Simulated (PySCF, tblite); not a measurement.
# CH₆BO₂P: protonation, NMR shifts

What do calculations give for the protonation, NMR shifts of CH₆BO₂P (`COB(O)P`)?

Programs: tblite 0.8.0 and PySCF 2.14.0, with routines of our own; each step states its level. All values are computed. Atoms count from 0.

4 further runs of the same task are left out: 4 for a faulty analytic Hessian.

### 1 The system as given

11 atoms, charge 0, multiplicity 1; geometry from: start built from the parent or by distance geometry.

### 2 Optimising the geometry with GFN2-xTB

What the job is given:

```
{"job": {"kind": "relax", "xc": "GFN2-xTB", "basis": "xTB"}, "charge": 0, "multiplicity": 1}
C      1.488800    -0.197000    -0.690900
O      0.314200    -0.931500    -0.387700
B     -0.493400    -0.156900     0.558100
O     -0.343400    -0.274000     1.978200
P     -1.898500     0.999600    -0.129800
H      1.200800     0.754300    -1.221900
H      2.093600     0.023700     0.205500
H      2.109000    -0.780100    -1.375100
H      0.326500     0.403100     2.241000
H     -2.978500     0.110400     0.269400
H     -1.808300     0.472900    -1.498800
```

Started as:

```sh
$ OMP_NUM_THREADS=1 python redox_run.py task.json out
```

The driver reads the jobs from task.json and runs them one after another.

What it wrote:

```text
step      E/eV     max force
  0    -465.19173    2.558
  1    -465.45050    1.529
  2    -465.59903    1.053
  3    -465.62404    0.480
  4    -465.64887    0.342
  5    -465.66337    0.500
  6    -465.69025    0.744
  7    -465.73172    0.889
  8    -465.78133    1.501
  9    -465.85189    1.043
 10    -465.96586    1.119
 11    -466.04854    1.396
 12    -465.99185    4.213
 13    -465.98652    2.783
 14    -466.15374    0.750
 15    -466.20057    0.492
 16    -466.21456    0.340
 17    -466.23338    0.331
 18    -466.24556    0.332
 19    -466.26917    0.324
 20    -466.28376    0.370
 21    -466.30010    0.418
 22    -466.31582    0.413
 23    -466.33854    0.456
 24    -466.36581    0.458
 25    -466.38885    0.516
 26    -466.40823    0.438
 27    -466.43212    0.753
 28    -466.44646    0.960
 29    -466.48471    0.570
 30    -466.51906    0.716
 31    -466.54562    0.402
 32    -466.56397    0.517
 33    -466.58909    0.613
 34    -466.60667    0.445
 35    -466.61847    0.388
 36    -466.62741    0.241
 37    -466.63508    0.215
 38    -466.64450    0.231
 39    -466.64938    0.250
 40    -466.65606    0.224
 41    -466.66197    0.157
 42    -466.66544    0.142
 43    -466.66700    0.105
 44    -466.66814    0.084
 45    -466.66910    0.079
 46    -466.66963    0.053
 47    -466.66982    0.037
 48    -466.66989    0.024
 49    -466.66998    0.027
 50    -466.67012    0.047
 51    -466.67031    0.056
 52    -466.67053    0.046
 53    -466.67074    0.037
 54    -466.67092    0.044
 55    -466.67109    0.047
 56    -466.67125    0.049
 57    -466.67138    0.033
 58    -466.67147    0.021
 59    -466.67154    0.026
 60    -466.67160    0.027
 61    -466.67165    0.022
 62    -466.67168    0.015
 63    -466.67170    0.010
 64    -466.67172    0.010
 65    -466.67174    0.011
 66    -466.67177    0.017
 67    -466.67181    0.022
 68    -466.67186    0.022
 69    -466.67191    0.018
 70    -466.67197    0.020
 71    -466.67204    0.026
 72    -466.67216    0.032
 73    -466.67231    0.047
 74    -466.67247    0.056
 75    -466.67267    0.054
 76    -466.67295    0.045
 77    -466.67331    0.048
 78    -466.67376    0.057
 79    -466.67432    0.081
 80    -466.67505    0.093
 81    -466.67586    0.088
 82    -466.67543    0.170
 83    -466.67471    0.191
 84    -466.67675    0.038
 85    -466.67716    0.052
 86    -466.67780    0.092
 87    -466.67816    0.091
 88    -466.67957    0.076
 89    -466.67976    0.102
 90    -466.68046    0.070
 91    -466.68124    0.081
 92    -466.68251    0.061
 93    -466.68304    0.043
 94    -466.68320    0.050
 95    -466.68331    0.018
 96    -466.68335    0.018
 97    -466.68340    0.016
 98    -466.68345    0.016
 99    -466.68353    0.017
100    -466.68361    0.024
101    -466.68376    0.037
102    -466.68401    0.057
103    -466.68446    0.072
104    -466.68509    0.071
105    -466.68574    0.070
106    -466.68617    0.044
107    -466.68632    0.039
108    -466.68652    0.044
109    -466.68683    0.050
110    -466.68731    0.059
111    -466.68782    0.078
112    -466.68832    0.079
113    -466.68887    0.051
114    -466.68940    0.051
115    -466.68944    0.073
116    -466.68974    0.085
117    -466.68994    0.017
118    -466.69004    0.015
119    -466.69013    0.033
120    -466.69017    0.013
121    -466.69018    0.007
```

The steps of the relaxation: (not every step is listed)

| step | energy from step 0 (eV) | largest force (eV/Å) |
| --- | --- | --- |
| 0 | 0.0000 | 2.5580 |
| 1 | -0.2588 | 1.5294 |
| 2 | -0.4073 | 1.0532 |
| 3 | -0.4323 | 0.4798 |
| 4 | -0.4571 | 0.3418 |
| 5 | -0.4716 | 0.5000 |
| 6 | -0.4985 | 0.7440 |
| 7 | -0.5400 | 0.8893 |
| 8 | -0.5896 | 1.5011 |
| 18 | -1.0538 | 0.3317 |
| 28 | -1.2547 | 0.9597 |
| 38 | -1.4528 | 0.2306 |
| 48 | -1.4782 | 0.0238 |
| 58 | -1.4797 | 0.0215 |
| 68 | -1.4801 | 0.0216 |
| 78 | -1.4820 | 0.0569 |
| 88 | -1.4878 | 0.0763 |
| 98 | -1.4917 | 0.0157 |
| 108 | -1.4948 | 0.0442 |
| 116 | -1.4980 | 0.0850 |
| 117 | -1.4982 | 0.0175 |
| 118 | -1.4983 | 0.0154 |
| 119 | -1.4984 | 0.0331 |
| 120 | -1.4984 | 0.0125 |
| 121 | -1.4984 | 0.0072 |

Distances of close pairs at the start and the end, largest changes first:

| bond | before (Å) | after (Å) | change (Å) |
| --- | --- | --- | --- |
| O1–B2 | 1.465 | 1.350 | -0.115 |
| P4–H10 | 1.470 | 1.380 | -0.089 |
| B2–O3 | 1.433 | 1.347 | -0.085 |
| P4–H9 | 1.455 | 1.381 | -0.074 |
| C0–H5 | 1.127 | 1.089 | -0.037 |
| B2–P4 | 1.946 | 1.916 | -0.030 |
| O3–H8 | 0.988 | 0.959 | -0.029 |
| C0–H6 | 1.104 | 1.094 | -0.009 |

The final coordinates are the input of the step that follows.

### 3 Infrared spectrum with GFN2-xTB

What the job is given:

```
{"job": {"kind": "ir", "xc": "GFN2-xTB", "basis": "xTB"}, "charge": 0, "multiplicity": 1}
C      1.689206    -0.017901    -0.553945
O      0.321896     0.320971    -0.666877
B     -0.581219     0.200463     0.329480
O     -0.344862    -0.264194     1.572011
P     -2.334023     0.864971    -0.065062
H      2.158249     0.216344    -1.508931
H      2.172814     0.563073     0.237315
H      1.810021    -1.085403    -0.345899
H      0.549769    -0.532454     1.790530
H     -3.027492    -0.186197     0.501338
H     -2.403512     0.344835    -1.341887
```

What it wrote:

```text
mode    cm-1     km/mol
  1      87.3      0.16
  2     106.9     12.57
  3     147.9      1.19
  4     161.0      1.44
  5     238.0      3.77
  6     369.8      5.10
  7     410.3     11.35
  8     557.6    204.42
  9     637.0     57.83
 10     752.1     13.04
 11     759.2     11.66
 12     891.9     72.09
 13    1023.4     90.04
 14    1118.9     27.03
 15    1120.0     72.74
 16    1141.9      5.83
 17    1171.3    210.19
 18    1271.7    419.24
 19    1402.2      8.94
 20    1473.9      2.54
 21    1477.9      6.15
 22    2333.5    100.12
 23    2417.9    134.36
 24    2934.0     40.63
 25    2942.4     36.79
 26    3007.8     13.03
 27    3571.9      6.01
ZPE 200.540  H(298)-E 222.564  G(298)-E 118.408 kJ/mol  S 349.34 J/(mol K)
```

Which atoms move in the most intense modes:

| cm⁻¹ | km/mol | atoms |
| --- | --- | --- |
| 558 | 204.4 | H8 68 %, O3 13 %, B2 13 % |
| 892 | 72.1 | H8 40 %, O3 21 %, O1 13 %, C0 11 % |
| 1023 | 90.0 | C0 31 %, O1 22 %, H8 21 %, B2 15 % |
| 1120 | 72.7 | H10 29 %, H9 29 %, H6 11 % |
| 1171 | 210.2 | B2 42 %, O1 19 % |
| 1272 | 419.2 | B2 63 %, O1 16 %, O3 13 % |
| 2334 | 100.1 | H9 51 %, H10 46 % |
| 2418 | 134.4 | H10 51 %, H9 46 % |

### 4 Relaxing the molecule at PBE0-D3(BJ)/def2-SVP

The job, as its differences from that of step 3:

```diff
@@ -1,2 +1,2 @@
-{"job": {"kind": "ir", "xc": "GFN2-xTB", "basis": "xTB"}, "charge": 0, "multiplicity": 1}
+{"job": {"xc": "PBE0", "basis": "def2-SVP", "d3": "d3bj", "grid": 1, "kind": "geom"}, "charge": 0, "multiplicity": 1}
 C      1.689206    -0.017901    -0.553945
```

What it wrote:

```text
step   0  E = -557.81687561  max force = 0.022596
step   1  E = -557.81985771  max force = 0.005156
step   2  E = -557.82001466  max force = 0.000884
step   3  E = -557.82002250  max force = 0.000234
optimisation converged
```

Wall time 23 s (1 thread of Intel Xeon Platinum 8259CL at 2.50GHz, shared host); peak memory 0.44 GiB.

Step by step:

| step | energy from step 0 (eV) | largest force component (eV/Å) |
| --- | --- | --- |
| 0 | 0.0000 | 1.1619 |
| 1 | -0.0811 | 0.2651 |
| 2 | -0.0854 | 0.0455 |
| 3 | -0.0856 | 0.0120 |

Distances of close pairs at the start and the end, largest changes first:

| bond | before (Å) | after (Å) | change (Å) |
| --- | --- | --- | --- |
| P4–H9 | 1.381 | 1.425 | +0.044 |
| P4–H10 | 1.380 | 1.424 | +0.044 |
| B2–P4 | 1.916 | 1.935 | +0.019 |
| B2–O3 | 1.347 | 1.360 | +0.013 |
| O1–B2 | 1.350 | 1.362 | +0.012 |
| C0–O1 | 1.413 | 1.402 | -0.011 |
| C0–H6 | 1.094 | 1.105 | +0.011 |
| C0–H7 | 1.094 | 1.105 | +0.011 |

The end geometry stands in the next job.

| at the end point | value |
| --- | --- |
| point group (found at 0.08 Å tolerance) | C1 |
| rotational constants (GHz, main isotopes) | 7.777, 2.277, 1.803 |
| dipole moment (D) | 3.73 |

### 5 Single point (CH₆BO₂P): wB97X-D3(BJ)/def2-TZVP

Geometry: PBE0-D3(BJ)/def2-SVP.

What the job is given:

```
{"job": {"kind": "sp", "xc": "wB97X", "basis": "def2-TZVP", "d3": "d3bj", "grid": 2}, "charge": 0, "multiplicity": 1}
C      1.680107    -0.040987    -0.509668
O      0.334619     0.300697    -0.705186
B     -0.590835     0.211289     0.290181
O     -0.308322    -0.231988     1.544578
P     -2.367222     0.884828    -0.077051
H      2.229926     0.166666    -1.438039
H      2.146993     0.553179     0.297245
H      1.804417    -1.114250    -0.277200
H      0.612681    -0.479391     1.679839
H     -3.073344    -0.185451     0.544207
H     -2.453498     0.357774    -1.397510
```

What it wrote:

```text
coarse grid: 9688 points
cycle   1  E = -558.5167021768  dE =  5.916e-01  |g| = 8.037e-01  |ddm| = 2.313e+00
cycle   2  E = -558.5318775343  dE = -1.518e-02  |g| = 8.303e-01  |ddm| = 7.780e-01
cycle   3  E = -558.6409905510  dE = -1.091e-01  |g| = 4.529e-02  |ddm| = 3.670e-01
cycle   4  E = -558.6416658809  dE = -6.753e-04  |g| = 1.592e-02  |ddm| = 5.187e-02
cycle   5  E = -558.6417520291  dE = -8.615e-05  |g| = 7.367e-03  |ddm| = 2.385e-02
cycle   6  E = -558.6417644793  dE = -1.245e-05  |g| = 2.625e-03  |ddm| = 6.845e-03
cycle   7  E = -558.6417665653  dE = -2.086e-06  |g| = 7.725e-04  |ddm| = 3.745e-03
final grid: 88992 points
cycle   8  E = -558.6421342635  dE = -5.265e-05  |g| = 4.744e-03  |ddm| = 4.144e-02
cycle   9  E = -558.6421348598  dE = -5.963e-07  |g| = 4.427e-03  |ddm| = 5.117e-03
cycle  10  E = -558.6421378141  dE = -2.954e-06  |g| = 4.059e-04  |ddm| = 1.888e-03
cycle  11  E = -558.6421378450  dE = -3.093e-08  |g| = 1.804e-04  |ddm| = 4.685e-04
cycle  12  E = -558.6421378518  dE = -6.750e-09  |g| = 4.825e-05  |ddm| = 1.393e-04
converged SCF energy = -558.6421378518
```

It took 13 s on 1 thread of Intel Xeon Platinum 8259CL at 2.50GHz, shared host; peak memory 0.7 GiB.

### 6 Relaxing the molecule with GFN2-xTB

This step treats CH7BO2P+, `COB(O)[PH3+]`.

What the job is given:

```
{"job": {"kind": "relax", "xc": "GFN2-xTB", "basis": "xTB"}, "charge": 1, "multiplicity": 1}
C      1.696400    -0.047100    -0.514900
O      0.323900     0.309400    -0.728200
B     -0.573400     0.203700     0.293400
O     -0.310800    -0.217400     1.524000
P     -2.370400     0.881000    -0.065700
H      2.218900     0.164900    -1.446800
H      2.147400     0.559000     0.286200
H      1.815900    -1.105200    -0.272200
H      0.621700    -0.486200     1.678600
H     -3.082700    -0.188100     0.549500
H     -2.460400     0.353800    -1.404400
H     -2.570700     2.217200     0.281600
```

What it wrote:

```text
step      E/eV     max force
  0    -468.41590    2.867
  1    -468.60023    1.517
  2    -468.76617    1.511
  3    -468.87304    1.373
  4    -468.99872    1.109
  5    -469.03137    0.610
  6    -469.05233    0.476
  7    -469.07371    0.514
  8    -469.09371    0.389
  9    -469.10302    0.209
 10    -469.10844    0.169
 11    -469.11328    0.238
 12    -469.12068    0.289
 13    -469.13019    0.268
 14    -469.13890    0.254
 15    -469.14477    0.189
 16    -469.14927    0.216
 17    -469.15339    0.202
 18    -469.15706    0.161
 19    -469.16016    0.147
 20    -469.16299    0.176
 21    -469.16624    0.240
 22    -469.17001    0.239
 23    -469.17300    0.156
 24    -469.17458    0.081
 25    -469.17551    0.073
 26    -469.17627    0.089
 27    -469.17718    0.094
 28    -469.17819    0.076
 29    -469.17891    0.061
 30    -469.17929    0.055
 31    -469.17956    0.049
 32    -469.17986    0.039
 33    -469.18019    0.047
 34    -469.18043    0.040
 35    -469.18057    0.032
 36    -469.18069    0.030
 37    -469.18086    0.047
 38    -469.18117    0.082
 39    -469.18165    0.102
 40    -469.18215    0.085
 41    -469.18246    0.035
 42    -469.18261    0.026
 43    -469.18270    0.027
 44    -469.18280    0.036
 45    -469.18292    0.032
 46    -469.18305    0.029
 47    -469.18318    0.030
 48    -469.18331    0.034
 49    -469.18345    0.035
 50    -469.18358    0.034
 51    -469.18368    0.025
 52    -469.18373    0.018
 53    -469.18377    0.014
 54    -469.18379    0.013
 55    -469.18381    0.012
 56    -469.18383    0.012
 57    -469.18384    0.006
 58    -469.14741    0.844
 59    -469.17259    0.456
 60    -469.18230    0.250
 61    -469.18319    0.140
 62    -469.18378    0.062
 63    -469.18388    0.038
 64    -469.18396    0.013
 65    -469.18396    0.006
```

The steps of the relaxation: (not every step is listed) (the energy doesn't fall at every step)

| step | energy from step 0 (eV) | largest force (eV/Å) |
| --- | --- | --- |
| 0 | 0.0000 | 2.8672 |
| 1 | -0.1843 | 1.5171 |
| 2 | -0.3503 | 1.5106 |
| 3 | -0.4571 | 1.3727 |
| 4 | -0.5828 | 1.1092 |
| 5 | -0.6155 | 0.6096 |
| 6 | -0.6364 | 0.4757 |
| 7 | -0.6578 | 0.5139 |
| 8 | -0.6778 | 0.3892 |
| 13 | -0.7143 | 0.2684 |
| 18 | -0.7412 | 0.1608 |
| 23 | -0.7571 | 0.1560 |
| 28 | -0.7623 | 0.0765 |
| 33 | -0.7643 | 0.0466 |
| 38 | -0.7653 | 0.0820 |
| 43 | -0.7668 | 0.0270 |
| 48 | -0.7674 | 0.0345 |
| 53 | -0.7679 | 0.0144 |
| 58 | -0.7315 | 0.8443 |
| 60 | -0.7664 | 0.2504 |
| 61 | -0.7673 | 0.1395 |
| 62 | -0.7679 | 0.0625 |
| 63 | -0.7680 | 0.0381 |
| 64 | -0.7681 | 0.0130 |
| 65 | -0.7681 | 0.0063 |

Close pairs (by a distance rule), those that changed most:

| bond | before (Å) | after (Å) | change (Å) |
| --- | --- | --- | --- |
| P4–H10 | 1.442 | 1.372 | -0.070 |
| P4–H9 | 1.424 | 1.372 | -0.052 |
| O1–B2 | 1.364 | 1.314 | -0.050 |
| O3–H8 | 0.983 | 0.960 | -0.023 |
| P4–H11 | 1.395 | 1.374 | -0.022 |
| C0–H6 | 1.101 | 1.090 | -0.011 |
| C0–O1 | 1.434 | 1.428 | -0.006 |
| B2–O3 | 1.327 | 1.322 | -0.005 |

The end geometry stands in the next job.

### 7 Harmonic vibrations with GFN2-xTB

What the job is given:

```
{"job": {"kind": "ir", "xc": "GFN2-xTB", "basis": "xTB"}, "charge": 1, "multiplicity": 1}
C      1.780598    -0.016246    -0.633540
O      0.378516     0.247927    -0.575256
B     -0.463709     0.137057     0.427325
O     -0.410826    -0.241987     1.692447
P     -2.262271     0.689731    -0.108403
H      2.067822     0.025782    -1.682507
H      2.324176     0.746184    -0.074736
H      2.005385    -1.003181    -0.228522
H      0.386056    -0.531607     2.142247
H     -3.283125     0.006279     0.502926
H     -2.511718     0.591461    -1.453734
H     -2.553259     2.001357     0.177051
```

What it wrote:

```text
mode    cm-1     km/mol
  1     -32.9      0.21
  2      13.1      0.07
  3     127.8      9.55
  4     164.6      6.12
  5     188.4      6.62
  6     353.4     11.80
  7     363.3      4.77
  8     501.4      2.09
  9     551.2      0.11
 10     588.7    241.01
 11     592.1    124.76
 12     836.0     91.67
 13     937.7    160.48
 14     974.9     46.06
 15    1026.8      6.79
 16    1043.2      5.23
 17    1104.8      1.24
 18    1121.1     40.37
 19    1155.0    145.87
 20    1384.6     45.66
 21    1439.3      4.02
 22    1449.3     19.86
 23    1475.5    543.03
 24    2410.0      0.51
 25    2465.9     17.26
 26    2480.0     22.00
 27    2995.6      6.00
 28    2996.4      6.51
 29    3029.9      0.03
 30    3566.7     69.88
ZPE 223.521  H(298)-E 247.684  G(298)-E 137.852 kJ/mol  S 368.38 J/(mol K)
```

Which atoms move in the most intense modes:

| cm⁻¹ | km/mol | atoms |
| --- | --- | --- |
| 589 | 241.0 | H8 67 %, O3 14 %, B2 14 % |
| 592 | 124.8 | B2 33 %, H8 23 %, O1 23 % |
| 836 | 91.7 | O3 29 %, H8 29 %, O1 16 %, C0 14 % |
| 938 | 160.5 | H8 25 %, H9 17 %, H10 16 %, H11 13 % |
| 975 | 46.1 | C0 20 %, B2 15 %, H10 14 %, H9 13 % |
| 1155 | 145.9 | O1 30 %, B2 22 %, O3 16 % |
| 1476 | 543.0 | B2 60 %, O1 21 % |
| 3567 | 69.9 | H8 94 % |

[end of part 1 of 4]
